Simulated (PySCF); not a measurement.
# C3H9Al: the cost of one run

Method: DFT B3LYP, Gaussian basis def2-tzvp, in PySCF 2.14.0.

1 further run of the same task is left out (it didn't finish).

### 1 The starting structure

Bond lengths: Al1–C2 1.970 Å, C2–H3 1.095 Å, C2–H4 1.095 Å, C2–H5 1.095 Å, Al1–C6 1.970 Å, C6–H7 1.095 Å, C6–H8 1.095 Å, C6–H9 1.095 Å, Al1–C10 1.970 Å, C10–H11 1.095 Å, C10–H12 1.095 Å, C10–H13 1.095 Å. Angles (14 of 21 angles, heavy atoms first): C2–Al1–C6 120.0°, C2–Al1–C10 120.0°, C6–Al1–C10 120.0°, Al1–C2–H3 109.9°, Al1–C2–H4 109.9°, Al1–C2–H5 109.9°, Al1–C6–H7 109.9°, Al1–C6–H8 109.9°, Al1–C6–H9 109.9°, Al1–C10–H11 109.9°, Al1–C10–H12 109.9°, Al1–C10–H13 109.9°, H3–C2–H4 109.1°, H3–C2–H5 109.1°.

Coordinates:

```xyz
13

Al    0.0000    0.0000    0.0000
C     1.9700    0.0000    0.0000
H     2.3423   -0.9831    0.3048
H     2.3423    0.2276   -1.0038
H     2.3423    0.7555    0.6990
C    -0.9850    1.7061    0.0000
H    -0.3100    2.5257   -0.2661
H    -1.8013    1.6647   -0.7281
H    -1.4022    1.8951    0.9941
C    -0.9850   -1.7061    0.0000
H    -2.0617   -1.5143   -0.0436
H    -0.6931   -2.3045   -0.8688
H    -0.7586   -2.2667    0.9124
```

### 2 Relaxing the atoms: C3H9Al

The input, run.py:

```python
import json
from pyscf import gto, scf, dft

res = {}
mol = gto.M(atom='''
Al     0.000000     0.000000     0.000000
C      1.970000     0.000000     0.000000
H      2.342300    -0.983143     0.304774
H      2.342300     0.227629    -1.003814
H      2.342300     0.755514     0.699040
C     -0.985000     1.706070     0.000000
H     -0.310045     2.525650    -0.266063
H     -1.801250     1.664703    -0.728073
H     -1.402155     1.895120     0.994136
C     -0.985000    -1.706070     0.000000
H     -2.061749    -1.514304    -0.043620
H     -0.693135    -2.304473    -0.868789
H     -0.758566    -2.266697     0.912409
''', basis='def2-tzvp', charge=0, spin=0, verbose=4, max_memory=19200)
mf = dft.RKS(mol, xc='b3lyp')
mf.conv_tol = 1e-9
mf.grids.level = 4
from pyscf.geomopt.geometric_solver import optimize
mol = optimize(mf, maxsteps=80, convergence_energy=1e-6, convergence_grms=1e-4, convergence_gmax=2e-4)
mf = mf.reset(mol)
mf.kernel()
res['energy'] = float(mf.e_tot)
res['converged'] = bool(mf.converged)
res['coordinates'] = mol.atom_coords(unit='Ang').tolist()
for i in range(mol.natm): print(mol.atom_symbol(i), '%12.6f %12.6f %12.6f' % tuple(res['coordinates'][i]))
json.dump(res, open('results.json', 'w'))
```

The run is started by

```sh
> python run.py
```

**Question.** How long does this run take on 8 threads of Intel Xeon Platinum 8259CL at 2.50GHz (Skylake/Cascade Lake), shared host, and how much memory does it need?

About 3.1 min, with a peak of 2.7 GiB.
